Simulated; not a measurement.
# BeCr3: one candidate structure

Aim: relax BeCr3 from this start, A15 type (Pm-3n, No. 223), and see where it ends.

Program: an electronic-structure code. Level of theory: DFT r2SCAN, scalar-relativistic, plane waves, PAW. These are calculated values, not measurements.

## (1) The structure to begin with

The structure is cubic, space group Pm-3n (No. 223). Conventional cell: a = 4.452 Å, b = 4.452 Å, c = 4.452 Å, α = 90.00°, β = 90.00°, γ = 90.00°. Be (site symmetry m-3) has 12 Cr at 2.49 Å as nearest neighbours. Cr (site symmetry -4m2) is surrounded by 2 Cr at 2.23 Å and 4 Be at 2.49 Å.

Structure file:

```
CELL_PARAMETERS angstrom
4.45177 0.00000 0.00000
0.00000 4.45177 0.00000
0.00000 0.00000 4.45177
ATOMIC_POSITIONS crystal
Be 0.00000 0.00000 0.00000
Be 0.50000 0.50000 0.50000
Cr 0.00000 0.50000 0.25000
Cr 0.00000 0.50000 0.75000
Cr 0.25000 0.00000 0.50000
Cr 0.75000 0.00000 0.50000
Cr 0.50000 0.75000 0.00000
Cr 0.50000 0.25000 0.00000
```

## (2) Quick check of gap, pressure and forces

input.yaml

```yaml
crystal:
  lattice:
    - [4.4517737166, 0.0, 0.0]
    - [0.0, 4.4517737166, 0.0]
    - [0.0, 0.0, 4.4517737166]
  atoms:
    - { symbol: Be, position: [0.0, 0.0, 0.0] }
    - { symbol: Be, position: [0.5, 0.5, 0.5] }
    - { symbol: Cr, position: [0.0, 0.5, 0.25], spin: 3.0 }
    - { symbol: Cr, position: [0.0, 0.5, 0.75], spin: 3.0 }
    - { symbol: Cr, position: [0.25, 0.0, 0.5], spin: 3.0 }
    - { symbol: Cr, position: [0.75, 0.0, 0.5], spin: 3.0 }
    - { symbol: Cr, position: [0.5, 0.75, 0.0], spin: 3.0 }
    - { symbol: Cr, position: [0.5, 0.25, 0.0], spin: 3.0 }
basis:
  ecutwfc: 500
kpoints:
  mp_grid: { grid: [4, 4, 4] }
hamiltonian:
  xc: r2scan
scf:
  occupations: { method: gaussian, width: 0.1 }
  lower_state_search: "off"
output:
  forces: true
  stress: true
  eigenvalues: true
  populations: true
magnetization:
  spin_polarized: true
```

Started as:

```bash
dft run input.yaml --threads 1 --pin off --max-ram 2560MiB --backend cpu --events-out ev --progress --plain --runs-dir out
```

Standard output (excerpt; [...] marks lines left out):

```text
[...]
this state was not tested for a lower state beside it, because the mixer in use, unlike msr1, does not test its closes by its own steps (another_mixer; see scf.mixing.algorithm and scf.lower_state_search)
SCF converged after 21 iterations
Magnetization: 0.0000 μB (44.0000 up, 44.0000 down)
Absolute magnetization: 0.0001 μB (∫|ρ↑−ρ↓|, with the PAW one-centre terms)
Spin contamination: 0.0000 ħ² per cell (⟨S²⟩ above its minimum at these occupations)
[...]
Free energy (F): -20481.324580 eV
[...]
E sigma→0 (E₀):  -20481.319195 eV
Entropy (-TS):   -0.010769 eV (-1.346 meV/atom)
Fermi energy:    15.989516 eV
[...]
--- Forces (eV/Å), atoms counted from 1 ---
[...]
  atom   7  Cr     0.00000000    -0.00000000     0.00000000
  atom   8  Cr    -0.00000000    -0.00000000    -0.00000000
[...]
--- Stress (GPa, compression-positive) ---
      -11.386136       0.000000       0.000000
        0.000000     -11.386136       0.000000
        0.000000       0.000000     -11.386136
  P = ⅓ Tr σ = -11.3861 GPa (-113.861 kbar)
--- Band table (eV; the first three rows and the last of 20) ---
[...]
--- Löwdin populations: 8 sites ---
  site symbol       q [e]    m [muB]
     0     Be      0.7976    -0.0000
     1     Be      0.7976    -0.0000
     2     Cr     14.1591     0.0000
     3     Cr     14.1591     0.0000
     4     Cr     14.1591     0.0000
     5     Cr     14.1591     0.0000
     6     Cr     14.1591     0.0000
     7     Cr     14.1591     0.0000
  spilling = 0.016479 (of n_electrons = 88.000000)
```

Wall time 47 s (1 thread of Arm Neoverse V1, shared host); peak memory 0.63 GiB.

By site:

```tsv
atom	Löwdin electrons
Be1	0.80
Be2	0.80
Cr3	14.16
Cr4	14.16
Cr5	14.16
Cr6	14.16
Cr7	14.16
Cr8	14.16
```

The Löwdin counts miss 1.45 of the 88 electrons, which the atomic orbitals do not span, so they are no charges.

The probe gives pressure -11.4 GPa, largest force 0.00 eV/Å, gap on this mesh none (metal). Stress or forces are large, so a loose relaxation on a coarse mesh comes first.

## (3) Coarse relaxation

input.yaml

```yaml
crystal:
  lattice:
    - [4.4517737166, 0.0, 0.0]
    - [0.0, 4.4517737166, 0.0]
    - [0.0, 0.0, 4.4517737166]
  atoms:
    - { symbol: Be, position: [0.0, 0.0, 0.0] }
    - { symbol: Be, position: [0.5, 0.5, 0.5] }
    - { symbol: Cr, position: [0.0, 0.5, 0.25] }
    - { symbol: Cr, position: [0.0, 0.5, 0.75] }
    - { symbol: Cr, position: [0.25, 0.0, 0.5] }
    - { symbol: Cr, position: [0.75, 0.0, 0.5] }
    - { symbol: Cr, position: [0.5, 0.75, 0.0] }
    - { symbol: Cr, position: [0.5, 0.25, 0.0] }
basis:
  ecutwfc: 500
kpoints:
  mp_grid: { grid: [4, 4, 4] }
hamiltonian:
  xc: r2scan
scf:
  occupations: { method: gaussian, width: 0.1 }
  lower_state_search: "off"
output:
  forces: true
  stress: true
  eigenvalues: true
relax:
  adjacent_minimum: "off"
  f_tol: 0.04
  max_steps: 70
  cell: { stress_tol: 0.4 }
```

Started as:

```bash
dft run input.yaml --threads 1 --pin off --max-ram 2560MiB --backend cpu --events-out ev --progress --plain --runs-dir out
```

Standard output:

```text
Warning: RAYON_NUM_THREADS=1 ignored (pool sized by the plan → 1); use --threads N
Engine: dft, aarch64-unknown-linux-gnu
Pseudopotentials: kind: paw
Pseudopotential: Be, paw, valence charge 2, recommended cutoff 500 eV (meta_gga), Be.paw
Pseudopotential: Cr, paw, valence charge 14, recommended cutoff 500 eV (meta_gga), Cr.paw
Functional definition: r2SCAN
  parameter k0 = 0.174
  parameter k1 = 0.065
  parameter a1 = 4.9479
  exchange = r2scan_x(k0 = k0, k1 = k1, a1 = a1)
  correlation = r2scan_c
Crystal: 8 atoms, lattice volume = 88.227 Å³
Basis set: ecut = 500 eV, 2205 PW (Γ), exchange–correlation on 144×144×144 points (64 copies of the dense FFT grid, shifted against one another)
Bands: 53, of which v1, the nominal top of the filled ones, is band 44 counted from 1 (43 counted from 0)
Symmetry: 48 space group operations
Space group: Pm-3n (ITA 223), of the structure as read, at distance tolerance 4.5e-5 Å
k-points: 10 of 64
Non-local potential: Be, projectors of the file, l = 0: 2, l = 1: 2, l = 2: 1
Non-local potential: Cr, projectors of the file, l = 0: 3, l = 1: 2, l = 2: 3, l = 3: 1
PAW form: soft (Blöchl's): semilocal exchange-correlation on the pseudo side does not see the compensation charge
PAW frozen core: Be, regenerated for the run's functional (the file was generated under x = pbe(κ = 0.804, μ = 0.2195149727645171), c = pbe(β = 0.06672455060314922))
PAW frozen core: Cr, regenerated for the run's functional (the file was generated under x = pbe(κ = 0.804, μ = 0.2195149727645171), c = pbe(β = 0.06672455060314922))
PAW one-centre angular grid: Be, 302 points (default); XC on 255 of its mesh's 2635 points in the sphere
PAW one-centre angular grid: Cr, 590 points (default); XC on 160 Gauss nodes
Initial density: superposition of atomic densities (neutral atoms: chi_scale 0, normalization atom), corrected by the library's trained network
Initial wavefunctions: pseudopotential atomic-orbital guess
Functional: x = r2scan, c = r2scan; τ floored in thin density (d = 2e-4 eV/Å³)
SCF iter   1: F=-20481.222053 eV  HF=-20481.336417 eV  |F-HF|=1.14e-1  |Δ(HF+E_count)|=         —  Δρ=1.47e-2  dr2=1.32e-1  dr2_τ=9.82e-2  ethr=1.77e-3  ⟨swp⟩=5.5  Hψ=1801  notcnv=0
preconditioner: auto → Resta (q_TF=auto, 2.727 Å⁻¹)  ε∞=44.1  [insulator: Δε(μ)=0.188 eV  Ē_g=3.809 eV  σ=0.100 eV  W_gap=0.80  n_scr=26 (ndim 8)  ℏωp=25.0 eV  f_vac=0.000  D(μ)=2.15/eV (n_scr^D=18)  ε∞_Penn≈44.1]
SCF iter   2: F=-20481.321511 eV  HF=-20481.319486 eV  |F-HF|=2.02e-3  |Δ(HF+E_count)|=   1.69e-2  Δρ=4.84e-3  dr2=7.83e-3  dr2_τ=1.64e-3  ethr=1.50e-4  ⟨swp⟩=2.1  Hψ=1065  notcnv=0  defer=30
SCF iter   3: F=-20481.324008 eV  HF=-20481.322195 eV  |F-HF|=1.81e-3  |Δ(HF+E_count)|=   2.71e-3  Δρ=2.87e-3  dr2=2.56e-3  dr2_τ=3.68e-4  ethr=8.90e-6  ⟨swp⟩=2.0  Hψ=724  notcnv=0  defer=30
SCF iter   4: F=-20481.324532 eV  HF=-20481.324546 eV  |F-HF|=1.40e-5  |Δ(HF+E_count)|=   2.35e-3  Δρ=3.09e-4  dr2=6.69e-5  dr2_τ=7.56e-6  ethr=2.91e-6  ⟨swp⟩=2.0  Hψ=744  notcnv=0  defer=30
SCF iter   5: F=-20481.324575 eV  HF=-20481.324579 eV  |F-HF|=3.97e-6  |Δ(HF+E_count)|=   3.30e-5  Δρ=1.39e-4  dr2=1.20e-5  dr2_τ=7.10e-7  ethr=7.60e-8  ⟨swp⟩=2.0  Hψ=702  notcnv=0  defer=30
SCF iter   6: F=-20481.324579 eV  HF=-20481.324580 eV  |F-HF|=4.56e-7  |Δ(HF+E_count)|=   4.98e-7  Δρ=2.95e-5  dr2=5.64e-7  dr2_τ=3.24e-8  ethr=1.37e-8  ⟨swp⟩=2.0  Hψ=675  notcnv=0  defer=30
SCF iter   7: F=-20481.324580 eV  HF=-20481.324580 eV  |F-HF|=1.86e-8  |Δ(HF+E_count)|=   1.05e-7  Δρ=7.81e-6  dr2=4.40e-8  dr2_τ=2.32e-9  ethr=1.14e-10  ⟨swp⟩=8.1  Hψ=2055  notcnv=0
SCF 1 converged in 7 iterations: F = -20481.324580 eV  dr2 = 4.40e-8
relax step   1: F+E_penalty+E_count = -20481.32457971 eV  Δ(F+E_penalty+E_count) = +0.000e0 eV  max|allowed force component| = 4.530e-17 eV/Å  Δτ_max = 0.0000 Å  P = -11.386 GPa  Ω = 88.227 Å³  (7 SCF iters, dr2 threshold 1.00e-7 eV, accepted)
Crystal: 8 atoms, lattice volume = 84.229 Å³
Basis set: ecut = 500 eV, 2103 PW (Γ), exchange–correlation on 144×144×144 points (64 copies of the dense FFT grid, shifted against one another)
Initial density: handed on by an earlier stage of this run
Initial wavefunctions: those handed on with the density
iter 1 solved again at ethr=1.08e-4 eV; its pass at ethr=3.10e-3 eV (dr2=9.48e-2 eV) is discarded
SCF iter   1: F=-20481.418431 eV  HF=-20481.257791 eV  |F-HF|=1.61e-1  |Δ(HF+E_count)|=         —  Δρ=9.91e-3  dr2=9.86e-2  dr2_τ=1.73e-1  ethr=1.08e-4  ⟨swp⟩=1.1  Hψ=2406  notcnv=0
preconditioner: auto → Resta (q_TF=auto, 2.748 Å⁻¹)  ε∞=42.0  [insulator: Δε(μ)=0.229 eV  Ē_g=3.995 eV  σ=0.100 eV  W_gap=0.85  n_scr=26 (ndim 8)  ℏωp=25.6 eV  f_vac=0.000  D(μ)=1.88/eV (n_scr^D=6)  ε∞_Penn≈42.0]
SCF iter   2: F=-20481.488374 eV  HF=-20481.491331 eV  |F-HF|=2.96e-3  |Δ(HF+E_count)|=   2.34e-1  Δρ=3.83e-3  dr2=7.98e-3  dr2_τ=5.52e-4  ethr=1.08e-4  ⟨swp⟩=2.0  Hψ=1100  notcnv=0
SCF iter   3: F=-20481.490035 eV  HF=-20481.490787 eV  |F-HF|=7.52e-4  |Δ(HF+E_count)|=   5.43e-4  Δρ=2.08e-3  dr2=3.79e-3  dr2_τ=2.71e-4  ethr=9.06e-6  ⟨swp⟩=2.1  Hψ=825  notcnv=0
SCF iter   4: F=-20481.491307 eV  HF=-20481.491483 eV  |F-HF|=1.76e-4  |Δ(HF+E_count)|=   6.96e-4  Δρ=8.69e-4  dr2=4.05e-4  dr2_τ=4.57e-5  ethr=4.30e-6  ⟨swp⟩=2.0  Hψ=768  notcnv=0
SCF iter   5: F=-20481.491433 eV  HF=-20481.491445 eV  |F-HF|=1.14e-5  |Δ(HF+E_count)|=   3.87e-5  Δρ=1.48e-4  dr2=2.20e-5  dr2_τ=9.75e-7  ethr=4.60e-7  ⟨swp⟩=2.2  Hψ=823  notcnv=0
SCF iter   6: F=-20481.491440 eV  HF=-20481.491441 eV  |F-HF|=7.41e-7  |Δ(HF+E_count)|=   4.18e-6  Δρ=3.16e-5  dr2=1.02e-6  dr2_τ=2.98e-8  ethr=2.50e-8  ⟨swp⟩=2.0  Hψ=732  notcnv=0
SCF iter   7: F=-20481.491440 eV  HF=-20481.491440 eV  |F-HF|=1.70e-9  |Δ(HF+E_count)|=   2.19e-7  Δρ=5.38e-6  dr2=2.10e-8  dr2_τ=1.57e-9  ethr=9.09e-10  ⟨swp⟩=6.2  Hψ=1867  notcnv=0
SCF 2 converged in 7 iterations: F = -20481.491440 eV  dr2 = 2.10e-8
relax step   2: F+E_penalty+E_count = -20481.49144028 eV  Δ(F+E_penalty+E_count) = -1.669e-1 eV  max|allowed force component| = 8.809e-17 eV/Å  Δτ_max = 0.0000 Å  P = -1.435 GPa  Ω = 84.229 Å³  energy of the carried Pulay correction = +1.877e-3 eV  (7 SCF iters, dr2 threshold 8.00e-7 eV, accepted)
Crystal: 8 atoms, lattice volume = 83.682 Å³
iter 1 solved again at ethr=2.58e-6 eV; its pass at ethr=3.10e-3 eV (dr2=2.27e-3 eV) is discarded
SCF iter   1: F=-20481.492478 eV  HF=-20481.489247 eV  |F-HF|=3.23e-3  |Δ(HF+E_count)|=         —  Δρ=1.41e-3  dr2=1.96e-3  dr2_τ=3.55e-3  ethr=2.58e-6  ⟨swp⟩=2.0  Hψ=2385  notcnv=0
preconditioner: auto → Resta (q_TF=auto, 2.751 Å⁻¹)  ε∞=42.9  [insulator: Δε(μ)=0.234 eV  Ē_g=3.968 eV  σ=0.100 eV  W_gap=0.86  n_scr=26 (ndim 8)  ℏωp=25.7 eV  f_vac=0.000  D(μ)=1.97/eV (n_scr^D=18)  ε∞_Penn≈42.9]
SCF iter   2: F=-20481.493887 eV  HF=-20481.493957 eV  |F-HF|=7.02e-5  |Δ(HF+E_count)|=   4.71e-3  Δρ=5.76e-4  dr2=1.71e-4  dr2_τ=1.22e-5  ethr=2.23e-6  ⟨swp⟩=2.0  Hψ=1012  notcnv=0
SCF iter   3: F=-20481.493925 eV  HF=-20481.493942 eV  |F-HF|=1.73e-5  |Δ(HF+E_count)|=   1.51e-5  Δρ=3.09e-4  dr2=8.25e-5  dr2_τ=5.78e-6  ethr=1.95e-7  ⟨swp⟩=2.0  Hψ=695  notcnv=0
SCF iter   4: F=-20481.493954 eV  HF=-20481.493955 eV  |F-HF|=1.69e-6  |Δ(HF+E_count)|=   1.32e-5  Δρ=8.74e-5  dr2=3.94e-6  dr2_τ=5.03e-7  ethr=9.37e-8  ⟨swp⟩=2.0  Hψ=732  notcnv=0
SCF iter   5: F=-20481.493955 eV  HF=-20481.493955 eV  |F-HF|=8.89e-8  |Δ(HF+E_count)|=   4.33e-7  Δρ=1.34e-5  dr2=1.88e-7  dr2_τ=6.12e-9  ethr=9.09e-10  ⟨swp⟩=5.9  Hψ=1957  notcnv=0
SCF 3 converged in 5 iterations: F = -20481.493955 eV  dr2 = 1.88e-7
relax step   3: F+E_penalty+E_count = -20481.49395482 eV  Δ(F+E_penalty+E_count) = -2.515e-3 eV  max|allowed force component| = 3.990e-17 eV/Å  Δτ_max = 0.0000 Å  P = +0.124 GPa  Ω = 83.682 Å³  energy of the carried Pulay correction = +2.140e-3 eV  (5 SCF iters, dr2 threshold 8.00e-7 eV, accepted)
Basis set: ecut = 500 eV, 2103 PW (Γ), exchange–correlation on 128×128×128 points (64 copies of the dense FFT grid, shifted against one another)
Initial wavefunctions: pseudopotential atomic-orbital guess (no wavefunctions were taken with the density)
iter 1 solved again at ethr=1.88e-7 eV; its pass at ethr=3.10e-3 eV (dr2=1.66e-4 eV) is discarded
SCF iter   1: F=-20481.491960 eV  HF=-20481.491957 eV  |F-HF|=3.03e-6  |Δ(HF+E_count)|=         —  Δρ=1.04e-4  dr2=1.25e-6  dr2_τ=1.36e-6  ethr=1.88e-7  ⟨swp⟩=2.9  Hψ=3126  notcnv=0
preconditioner: auto → Resta (q_TF=auto, 2.751 Å⁻¹)  ε∞=43.0  [insulator: Δε(μ)=0.234 eV  Ē_g=3.959 eV  σ=0.100 eV  W_gap=0.86  n_scr=26 (ndim 8)  ℏωp=25.7 eV  f_vac=0.000  D(μ)=2.00/eV (n_scr^D=18)  ε∞_Penn≈43.0]
SCF iter   2: F=-20481.491948 eV  HF=-20481.491948 eV  |F-HF|=1.77e-7  |Δ(HF+E_count)|=   9.35e-6  Δρ=7.27e-5  dr2=1.64e-6  dr2_τ=6.15e-7  ethr=1.42e-9  ⟨swp⟩=2.0  Hψ=912  notcnv=0
SCF iter   3: F=-20481.491948 eV  HF=-20481.491949 eV  |F-HF|=5.32e-7  |Δ(HF+E_count)|=   8.04e-7  Δρ=2.69e-5  dr2=4.56e-7  dr2_τ=3.77e-8  ethr=1.42e-9  ⟨swp⟩=2.0  Hψ=736  notcnv=0
SCF iter   4: F=-20481.491949 eV  HF=-20481.491949 eV  |F-HF|=1.18e-8  |Δ(HF+E_count)|=   1.51e-7  Δρ=3.03e-6  dr2=4.71e-9  dr2_τ=8.76e-10  ethr=5.82e-12  ⟨swp⟩=3.6  Hψ=2414  notcnv=0
SCF iter   5: F=-20481.491949 eV  HF=-20481.491949 eV  |F-HF|=2.91e-11  |Δ(HF+E_count)|=   1.39e-8  Δρ=1.28e-6  dr2=8.89e-10  dr2_τ=1.28e-10  ethr=5.35e-12  ⟨swp⟩=4.1  Hψ=1610  notcnv=0
SCF 4 converged in 5 iterations: F = -20481.491949 eV  dr2 = 8.89e-10
relax step   4: F+E_penalty+E_count = -20481.49194869 eV  Δ(F+E_penalty+E_count) = +2.006e-3 eV  max|allowed force component| = 6.252e-17 eV/Å  Δτ_max = 0.0000 Å  P = +0.106 GPa  Ω = 83.682 Å³  stress off target by 1.06e-1 GPa  SCF on the basis re-selected at this cell (its energy is not comparable with the rows above)  (5 SCF iters)
basis re-selected at this cell: Δ(F+E_penalty+E_count) = +2.006e-3 eV, ΔP = -0.018 GPa vs the last step (what re-selecting the basis moved, of the pressure what is left beyond the Pulay correction that the steps carried, after the strain that the cell walked since its last selection, with what the two solves' SCF thresholds leave and, on support functions, any second-order correction that the steps lacked; it is no measure of the basis error at this ecutwfc). The dense FFT grid was sized anew with the basis: this SCF ran on 32×32×32 points, the steps before it on 36×36×36, so part of this shift can come from that change (see relax.cell in the input reference). This SCF's stress stands 1.06e-1 GPa from its target on what of the cell is left free (relax.cell.stress_tol is 4.00e-1 GPa) and its largest allowed force component is 6.25e-17 eV/Å (relax.f_tol is 4.00e-2 eV/Å): within both
SCF converged after 5 iterations
Free energy (F): -20481.491949 eV
Harris-Foulkes:  -20481.491949 eV  (|F-HF|=2.91e-11)
Internal energy: -20481.481967 eV  (E = F + TS)
E sigma→0 (E₀):  -20481.486958 eV
Entropy (-TS):   -0.009982 eV (-1.248 meV/atom)
Fermi energy:    17.002813 eV
--- Per-component energies (eV) ---
  E_band       = -1084.845503
  E_kinetic    = 2110.618950
  E_local      = -8268.409596  (includes V_loc(G=0)·N_el)
  E_nonlocal   = 484.617717
  E_hartree    = 3626.098797
  E_xc         = -867.453932
  E_vxc        = -1252.209090  (∫ρ·V_xc dr)
  E_paw        = -7338.846190  (= ΣΔE_a)
  E_vpaw       = -1489.827269  (= ΣTr[D̂ρ^β])
  E_aug_tail   = 0.001485  (compensation charges beyond the density's cutoff)
  E_vtau       = 78.167294  (kinetic-family band-sum trace: ∫τ·v_τ [+ j·A + Jᵃ·Aᵃ] dr)
  E_ewald      = -10226.451179
  E_core_change = -1.658018  (= ΣΔE_core)
  E_smearing   = -0.009982  (= −TS)
  E_closure    = 0.000000  (closes the sum)
  Σ components = -20481.491949   (vs F -20481.491949, Δ=0.00e0)
--- Forces (eV/Å), atoms counted from 1 ---
  atom   1  Be     0.00000000    -0.00000000     0.00000000
  atom   2  Be    -0.00000000     0.00000000    -0.00000000
  atom   3  Cr    -0.00000000    -0.00000000     0.00000000
  atom   4  Cr     0.00000000     0.00000000     0.00000000
  atom   5  Cr     0.00000000     0.00000000     0.00000000
  atom   6  Cr    -0.00000000    -0.00000000    -0.00000000
  atom   7  Cr     0.00000000     0.00000000    -0.00000000
  atom   8  Cr    -0.00000000    -0.00000000     0.00000000
  max |Σ_I F_I| component: 6.59e-17 eV/Å
--- Stress (GPa, compression-positive) ---
        0.106328       0.000000       0.000000
        0.000000       0.106328       0.000000
        0.000000       0.000000       0.106328
  P = ⅓ Tr σ = 0.1063 GPa (1.063 kbar)
--- Band table (eV; the first three rows and the last of 10) ---
  k-point 0: bands = ["-57.3388", "-57.2318", "-57.2318", "-56.9502", "-56.9502", "-56.9502", "-28.3403", "-28.3403", "-28.1755", "-27.4876", "-27.4876", "-27.4876", "-27.1167", "-27.1167", "-27.1167", "-27.0949", "-27.0949", "-27.0949", "-27.0031", "-27.0031", "-27.0031", "-26.5317", "-26.5317", "-26.5317", "8.3332", "12.4417", "13.3923", "13.3923", "13.3923", "13.5396", "13.5396", "14.0817", "14.0817", "14.0817", "14.1268", "14.9306", "14.9306", "14.9306", "15.3506", "16.0293", "16.0293", "16.0293", "16.3922", "16.3922", "18.6380", "18.6380", "18.6380", "19.2284", "19.2284", "19.5927", "19.5927", "19.5927", "19.6067"]
  k-point 1: bands = ["-57.3159", "-57.2439", "-57.1986", "-56.9960", "-56.9502", "-56.9502", "-28.3303", "-28.2767", "-28.0183", "-27.4811", "-27.4811", "-27.4226", "-27.1639", "-27.1639", "-27.1482", "-27.1001", "-27.0382", "-27.0382", "-27.0199", "-27.0193", "-27.0193", "-26.8004", "-26.5324", "-26.5324", "8.8766", "11.8538", "12.9724", "13.1627", "13.5309", "13.5309", "14.1547", "14.1547", "14.3853", "14.3996", "14.5220", "14.5569", "14.8801", "14.8801", "15.4938", "15.9974", "16.2903", "16.2903", "16.5264", "16.6537", "18.2527", "18.5432", "18.5432", "18.8956", "18.9806", "19.4522", "19.4522", "19.5521", "19.5521"]
  k-point 2: bands = ["-57.2754", "-57.2754", "-57.1026", "-57.1026", "-56.9502", "-56.9502", "-28.3018", "-28.3018", "-27.4756", "-27.4756", "-27.4327", "-27.4327", "-27.2768", "-27.2768", "-27.1778", "-27.1778", "-27.0601", "-27.0601", "-27.0475", "-27.0475", "-27.0017", "-27.0017", "-26.5331", "-26.5331", "10.3297", "10.3297", "12.6536", "12.6536", "13.7414", "13.7414", "13.9586", "13.9586", "14.4384", "14.4384", "15.6364", "15.6364", "15.7825", "15.7825", "15.8020", "15.8020", "15.9472", "15.9472", "16.2389", "16.2389", "17.8676", "17.8676", "18.5373", "18.5373", "18.7345", "18.7345", "19.4404", "19.4404", "19.8721"]
  k-point 9: bands = ["-57.1105", "-57.1105", "-57.1105", "-57.1105", "-57.1105", "-57.1105", "-27.4793", "-27.4793", "-27.4793", "-27.4793", "-27.4793", "-27.4793", "-27.4082", "-27.4082", "-27.1322", "-27.1322", "-27.1322", "-27.1322", "-27.1322", "-27.1322", "-27.0600", "-27.0600", "-27.0600", "-27.0600", "12.3514", "12.3514", "13.4511", "13.4511", "13.4511", "13.4511", "13.4511", "13.4511", "15.3259", "15.3259", "15.3259", "15.3259", "15.3259", "15.3259", "16.5756", "16.5756", "16.5756", "16.5756", "16.5756", "16.5756", "16.6646", "16.6646", "16.6646", "16.6646", "18.6643", "18.6643", "18.6643", "18.6643", "18.6643"]
--- Relaxed structure (3 steps of the walk, 3 accepted, 1 SCFs on fresh bases) ---
  F+E_penalty+E_count = -20481.49194869 eV   max|allowed force component| = 6.252e-17 eV/Å   (the final SCF, on the basis selected at the relaxed cell)
  cell:  # Å, volume = 83.6819 Å³
    - [4.373984254612555, 8.345696425678021e-34, 5.135813185032628e-34]
    - [5.7777898331617076e-34, 4.373984254612555, 1.283953296258157e-34]
    - [5.135813185032628e-34, 1.283953296258157e-34, 4.373984254612555]
  atoms:
    - { symbol: Be, position: [-3.455896692636063e-35, -9.463580185213673e-35, 8.618617668676735e-36] }
    - { symbol: Be, position: [0.5, 0.5, 0.5] }
    - { symbol: Cr, position: [3.055947768141915e-35, 0.5, 0.25] }
    - { symbol: Cr, position: [-9.021383134892674e-35, 0.5, 0.75] }
    - { symbol: Cr, position: [0.25, 4.957113430350019e-35, 0.5] }
    - { symbol: Cr, position: [0.75, 1.4420693615563672e-35, 0.5] }
    - { symbol: Cr, position: [0.5, 0.75, -5.802075946886943e-36] }
    - { symbol: Cr, position: [0.5, 0.25, -5.8020759468869534e-36] }
```

Wall time 33 s (1 thread of Arm Neoverse V1, shared host); peak memory 0.58 GiB.

Step by step:

| step | energy from step 1 (eV/cell) | largest force component (eV/Å) | pressure (GPa) | volume (Å³) |
| --- | --- | --- | --- | --- |
| 1 | 0.0000 | 0.0000 | -11.39 | 88.23 |
| 2 | -0.1669 | 0.0000 | -1.43 | 84.23 |
| 3 | -0.1694 | 0.0000 | 0.12 | 83.68 |
| 4 | -0.1674 | 0.0000 | 0.11 | 83.68 |

Step 1 is the start. Step 4 repeats the geometry before it on a plane-wave basis chosen anew for that cell, so its energy need not be comparable with the rows above.

|  | before | after | change |
| --- | --- | --- | --- |
| a (Å) | 4.452 | 4.374 | -1.7 % |
| b (Å) | 4.452 | 4.374 | -1.7 % |
| c (Å) | 4.452 | 4.374 | -1.7 % |
| volume (Å³/atom) | 11.03 | 10.46 | -5.2 % |
| shortest distance (Å) | 2.226 | 2.187 | -1.7 % |
| space group (0.01 Å) | Pm-3n | Pm-3n | same |

Forces and stress were held to the start's 48 operations: a distortion of lower symmetry was not tested.

(Continued in part 2 of 2.)
